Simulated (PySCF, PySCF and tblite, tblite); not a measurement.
# C₃H₄F₃NSe: a path driven as rotation about a bond, and NMR exchange, part 2 of 2

PySCF and tblite. Atoms count from 0. The steps go on from the part before.

## 8. Shieldings: PBE0/pcSseg-1

What the job is given:

```
{"job": {"kind": "nmr", "xc": "PBE0", "basis": "pcSseg-1", "pop": false}, "charge": 0, "multiplicity": 1}
C     -0.001568     1.984203    -0.756309
N     -0.455098     0.661778    -0.325635
C      0.444727    -0.373656    -0.582858
Se     0.083597    -1.679373    -1.689101
C      1.804422    -0.321371     0.090757
F      2.707427     0.363532    -0.635120
F      1.744871     0.285503     1.290450
F      2.314616    -1.538356     0.292550
H      0.220797     1.936995    -1.821461
H     -0.820370     2.682075    -0.597387
H      0.885511     2.343271    -0.222801
H     -0.707275     0.691555     0.660598
```

What it wrote:

```text
coarse grid: 53784 points
cycle   1  E = -2871.2850131409  dE =  3.074e-01  |g| = 1.132e+00  |ddm| = 3.360e+00
cycle   2  E = -2870.9548410528  dE =  3.302e-01  |g| = 1.677e+00  |ddm| = 1.665e+00
cycle   3  E = -2871.4226774561  dE = -4.678e-01  |g| = 3.991e-01  |ddm| = 1.386e+00
cycle   4  E = -2871.4489614321  dE = -2.628e-02  |g| = 1.944e-01  |ddm| = 5.229e-01
cycle   5  E = -2871.4586631732  dE = -9.702e-03  |g| = 3.247e-02  |ddm| = 2.189e-01
cycle   6  E = -2871.4588792752  dE = -2.161e-04  |g| = 5.458e-03  |ddm| = 2.916e-02
cycle   7  E = -2871.4588842037  dE = -4.928e-06  |g| = 2.124e-03  |ddm| = 5.470e-03
final grid: 113992 points
cycle   8  E = -2871.4589416512  dE =  1.976e-06  |g| = 3.511e-03  |ddm| = 5.055e-03
cycle   9  E = -2871.4589309847  dE =  1.067e-05  |g| = 7.285e-03  |ddm| = 9.660e-03
cycle  10  E = -2871.4589444280  dE = -1.344e-05  |g| = 1.085e-03  |ddm| = 7.219e-03
cycle  11  E = -2871.4589446724  dE = -2.443e-07  |g| = 8.227e-05  |ddm| = 8.957e-04
cycle  12  E = -2871.4589446740  dE = -1.646e-09  |g| = 1.875e-05  |ddm| = 9.109e-05
cycle  13  E = -2871.4589446741  dE = -9.322e-11  |g| = 4.634e-06  |ddm| = 1.621e-05
converged SCF energy = -2871.4589446741

GIAO shielding tensors (ppm)
atom      isotropic    diamagn.    paramagn.     s11        s22        s33       span
  0 C      146.039     245.106     -99.067    117.346    137.114    183.655     66.309
  1 N      171.272     322.248    -150.975    108.980    175.081    229.756    120.776
  2 C      -79.820     256.947    -336.767   -300.110    -30.384     91.033    391.144
  3 Se   -1510.014    2996.468   -4506.483  -5624.624   -799.082   1893.663   7518.288
  4 C       65.381     242.361    -176.979     46.839     55.214     94.091     47.252
  5 F      222.835     472.007    -249.172    136.282    207.844    324.379    188.098
  6 F      278.763     475.109    -196.345    192.659    263.716    379.914    187.255
  7 F      232.751     470.541    -237.790    155.190    221.665    321.398    166.208
  8 H       29.151      28.508       0.642     25.721     26.929     34.801      9.080
  9 H       28.426      28.186       0.240     24.229     26.605     34.443     10.215
 10 H       28.463      28.728      -0.265     23.485     28.906     32.999      9.514
 11 H       29.021      34.014      -4.994     23.884     26.458     36.720     12.836
```

It took 31 s on 1 thread of Intel Xeon Platinum 8259CL at 2.50GHz, shared host; peak memory 0.78 GiB.

Key values: HOMO -6.78 eV, LUMO -3.30 eV; dipole 2.10 D.

## 9. Shieldings, end: PBE0/pcSseg-1

What the job is given:

```
{"job": {"kind": "nmr", "xc": "PBE0", "basis": "pcSseg-1", "pop": false}, "charge": 0, "multiplicity": 1}
C     -1.283366     0.741570     0.516437
N     -0.758470     0.168662    -0.699266
C      0.414249    -0.446243    -0.880904
Se     0.902836    -1.182280    -2.421818
C      1.357855    -0.481113     0.296479
F      1.760979     0.753210     0.659750
F      0.785892    -1.021248     1.390928
F      2.452408    -1.185456     0.047486
H     -0.513149     1.296307     1.050418
H     -2.088739     1.424363     0.256513
H     -1.674780    -0.035403     1.179128
H     -1.377518     0.134378    -1.499044
```

What it wrote:

```text
coarse grid: 53784 points
cycle   1  E = -2871.3170168599  dE =  3.692e-01  |g| = 1.109e+00  |ddm| = 3.337e+00
cycle   2  E = -2870.8969903063  dE =  4.200e-01  |g| = 1.729e+00  |ddm| = 2.134e+00
cycle   3  E = -2871.4521902936  dE = -5.552e-01  |g| = 4.428e-01  |ddm| = 1.813e+00
cycle   4  E = -2871.4891993895  dE = -3.701e-02  |g| = 1.707e-01  |ddm| = 5.982e-01
cycle   5  E = -2871.4962684998  dE = -7.069e-03  |g| = 4.429e-02  |ddm| = 2.229e-01
cycle   6  E = -2871.4967064392  dE = -4.379e-04  |g| = 1.286e-02  |ddm| = 4.529e-02
cycle   7  E = -2871.4967383561  dE = -3.192e-05  |g| = 3.039e-03  |ddm| = 1.025e-02
cycle   8  E = -2871.4967405640  dE = -2.208e-06  |g| = 5.829e-04  |ddm| = 3.034e-03
final grid: 113992 points
cycle   9  E = -2871.4966158247  dE =  1.166e-07  |g| = 1.003e-03  |ddm| = 2.374e-03
cycle  10  E = -2871.4966150360  dE =  7.886e-07  |g| = 2.048e-03  |ddm| = 3.094e-03
cycle  11  E = -2871.4966160711  dE = -1.035e-06  |g| = 2.286e-04  |ddm| = 2.128e-03
cycle  12  E = -2871.4966160832  dE = -1.208e-08  |g| = 5.116e-05  |ddm| = 2.384e-04
cycle  13  E = -2871.4966160839  dE = -6.639e-10  |g| = 7.353e-06  |ddm| = 5.431e-05
converged SCF energy = -2871.4966160839

GIAO shielding tensors (ppm)
atom      isotropic    diamagn.    paramagn.     s11        s22        s33       span
  0 C      152.249     246.417     -94.168    129.694    142.662    184.390     54.696
  1 N      105.389     325.051    -219.662    -27.883    149.285    194.765    222.647
  2 C      -22.102     254.863    -276.965   -193.253     19.632    107.314    300.567
  3 Se     722.012    2996.353   -2274.342   -290.567    690.691   1765.912   2056.478
  4 C       62.583     240.008    -177.425     47.477     50.987     89.284     41.806
  5 F      253.590     474.576    -220.987    175.962    238.344    346.462    170.500
  6 F      256.809     475.588    -218.780    178.374    250.731    341.321    162.948
  7 F      231.889     468.111    -236.222    183.487    207.259    304.920    121.433
  8 H       27.839      29.772      -1.933     23.131     28.940     31.446      8.314
  9 H       28.753      28.321       0.432     23.991     26.846     35.423     11.432
 10 H       28.258      29.152      -0.894     24.176     26.244     34.354     10.179
 11 H       23.979      32.731      -8.751     16.943     25.125     29.869     12.926
```

Wall time 33 s (1 thread of Intel Xeon Platinum 8259CL at 2.50GHz, shared host); peak memory 0.79 GiB.

This run: HOMO -6.30 eV, LUMO -2.02 eV; dipole 4.56 D.

## 10. Single-point energy, saddle of leg 1: PBE0/pcSseg-1

What the job is given:

```
{"job": {"kind": "sp", "xc": "PBE0", "basis": "pcSseg-1", "pop": false}, "charge": 0, "multiplicity": 1}
C     -1.653097     0.393984     0.430601
N     -0.434839     0.699071    -0.314128
C      0.384565    -0.407372    -0.558114
Se     0.009331    -1.860387    -1.482446
C      1.726938    -0.281941     0.127915
F      2.378464     0.827467    -0.251427
F      1.592882    -0.213635     1.461857
F      2.533719    -1.314202    -0.128717
H     -1.368729     0.029398     1.416737
H     -2.219305     1.314668     0.542771
H     -2.275518    -0.361981    -0.064580
H     -0.674413     1.174929    -1.180469
```

What it wrote:

```text
coarse grid: 53784 points
cycle   1  E = -2871.2958260682  dE =  2.957e-01  |g| = 1.117e+00  |ddm| = 3.360e+00
cycle   2  E = -2870.9860568377  dE =  3.098e-01  |g| = 1.635e+00  |ddm| = 1.599e+00
cycle   3  E = -2871.4239571037  dE = -4.379e-01  |g| = 4.092e-01  |ddm| = 1.335e+00
cycle   4  E = -2871.4524974651  dE = -2.854e-02  |g| = 1.973e-01  |ddm| = 5.374e-01
cycle   5  E = -2871.4625776549  dE = -1.008e-02  |g| = 3.094e-02  |ddm| = 2.199e-01
cycle   6  E = -2871.4627734809  dE = -1.958e-04  |g| = 5.307e-03  |ddm| = 2.876e-02
cycle   7  E = -2871.4627778970  dE = -4.416e-06  |g| = 2.060e-03  |ddm| = 5.285e-03
final grid: 113992 points
cycle   8  E = -2871.4627894450  dE =  1.827e-06  |g| = 3.460e-03  |ddm| = 5.098e-03
cycle   9  E = -2871.4627792613  dE =  1.018e-05  |g| = 7.171e-03  |ddm| = 9.279e-03
cycle  10  E = -2871.4627919468  dE = -1.269e-05  |g| = 1.127e-03  |ddm| = 7.021e-03
cycle  11  E = -2871.4627922074  dE = -2.606e-07  |g| = 7.968e-05  |ddm| = 9.306e-04
cycle  12  E = -2871.4627922091  dE = -1.647e-09  |g| = 1.810e-05  |ddm| = 9.602e-05
cycle  13  E = -2871.4627922092  dE = -1.191e-10  |g| = 4.706e-06  |ddm| = 2.417e-05
converged SCF energy = -2871.4627922092
```

Wall time 16 s (1 thread of Intel Xeon Platinum 8259CL at 2.50GHz, shared host); peak memory 0.7 GiB.

In short: HOMO -6.95 eV, LUMO -3.41 eV; dipole 3.00 D.

## 11. Kinetics and line shapes

What the job is given:

```
{"job": {"smiles": "CNC(=[Se])C(F)(F)F", "charge": 0, "mult": 1, "motion": "rotation", "what": "amide", "atoms": [2, 1], "drives": [{"terms": [["t", [3, 2, 1, 0], 0.25], ["t", [3, 2, 1, 11], 0.25], ["t", [4, 2, 1, 0], 0.25], ["t", [4, 2, 1, 11], 0.25]], "by": 180, "n": 12}], "flip": [2, 1], "study": "path", "level": {"kind": "nmr", "xc": "PBE0", "basis": "pcSseg-1"}, "fields": [60, 800, 900], "first": 2, "seed": 860, "kind": "path"}, "charge": 0, "multiplicity": 1}
C     -1.871154     0.387515     0.133142
N     -0.437148     0.464834     0.084369
C      0.369530    -0.585606    -0.103034
Se    -0.092907    -2.286151    -0.297209
C      1.828477    -0.196071    -0.114513
F      2.070988     0.762769    -1.034542
F      2.199586     0.339365     1.066740
F      2.646830    -1.202934    -0.368303
H     -2.161321    -0.636639     0.362826
H     -2.245568     1.056908     0.905857
H     -2.306946     0.669736    -0.827946
H     -0.026018     1.388586     0.128229
```

What it wrote:

```text
stationary points (kcal/mol above the start)
  n  kind          group   xTB      DFT    lowest mode
  0  minimum      C1       0.00     0.00      -8.9
  1  saddle       C1      20.32    24.29    -272.5
  2  saddle       C1      19.57    26.65    -214.0
  3  minimum      C1       0.78     3.11      55.3

GFN2-xTB energies: T/K, barrier G, reaction G (kcal/mol), k forward, k back (1/s)
 150.00    19.76     1.59   5.68e-17   1.19e-14
 200.00    20.00     1.75   7.23e-10   5.98e-08
 250.00    20.24     1.91   1.39e-05   0.000653
 298.15    20.49     2.06    0.00839      0.271
 350.00    20.76     2.21       1.18       28.4
 400.00    21.04     2.36       41.8        812
 500.00    21.59     2.64   6.34e+03   9.03e+04

PBE0/pcSseg-1 + D3(BJ) energies: T/K, barrier G, reaction G (kcal/mol), k forward, k back (1/s)
 150.00    24.35     3.92   1.05e-23   5.36e-18
 200.00    24.55     4.08   6.21e-15   1.78e-10
 250.00    24.77     4.24   1.17e-09   5.93e-06
 298.15    24.98     4.38   3.06e-06      0.005
 350.00    25.23     4.54    0.00132      0.902
 400.00    25.47     4.68      0.105       38.1
 500.00    25.96     4.97       49.7   7.36e+03
```

Barriers by level (kcal/mol; entropies in cal/(mol K)). Zero-point and thermal terms come from xTB in every row. ΔG‡ leaves symmetry out; the rate counts one path and all 2 saddles; effective ΔG‡, where given, is the barrier that would give that rate by Eyring's equation alone:

| level | ΔE‡ | with zero-point | ΔH‡ | ΔS‡ | ΔG‡ (298 K) | ΔE of reaction | k at 298 K (1/s) | effective ΔG‡ |
| --- | --- | --- | --- | --- | --- | --- | --- | --- |
| GFN2-xTB | 19.56 | 19.22 | 18.60 | -6.3 | 20.49 | 0.78 | 0.0084 | 20.29 |
| PBE0/pcSseg-1 + D3(BJ) | 24.29 | 23.89 | 23.30 | -5.7 | 24.98 | 3.11 | 3.1e-06 | 24.98 |

Sites that the driver pairs across this motion, and where their lines would merge (no couplings; faster rotations, inversion at nitrogen or exchange between molecules can average them sooner):

| nucleus | sites: shielding (ppm) | proton frequency (MHz) | spread (Hz) | coalescence (K) | lines at 298 K |
| --- | --- | --- | --- | --- | --- |
| ⁷⁷Se | Se3: 866; Se3 (end): 722 | 900 | 24817 | not given | – |
| ¹⁹F | F5, F6, F7: 251.7; F5, F6, F7 (end): 247.4 | 900 | 3638 | not given | – |
| ¹³C | C2: -19.2; C2 (end): -22.1 | 900 | 659 | not given | – |
| ¹H | H11: 24.68; H11 (end): 23.98 | 900 | 634 | not given | – |
| ¹⁵N | N1: 98.8; N1 (end): 105.4 | 900 | 597 | not given | – |
| ¹H | H8, H9, H10: 27.93; H8, H9, H10 (end): 28.28 | 900 | 322 | not given | – |

A dash: the driver gave no coalescence for this row (it judged the minor form too scarce).

Rows that set an atom against itself at the end compare its shielding in the two forms.

## 12. Outcome

What follows sums up all 2 parts.

| quantity | value |
| --- | --- |
| barrier (PBE0/pcSseg-1 + D3(BJ)) | ΔE‡ 24.3, ΔG‡(298 K) 25.0 kcal/mol |
| barrier (GFN2-xTB) | ΔE‡ 19.6 kcal/mol |
| rate at 298 K | 3.1e-06 s⁻¹ |
| end of the path | 3.1 kcal/mol from the start |

**Reading.** The barrier is 24.3 kcal/mol at the DFT level (xTB: 19.6); with thermal terms and the count of paths the DFT value gives a rate of 3.1e-06 s⁻¹ at 298 K. An error of 1.4 kcal/mol changes that rate tenfold.
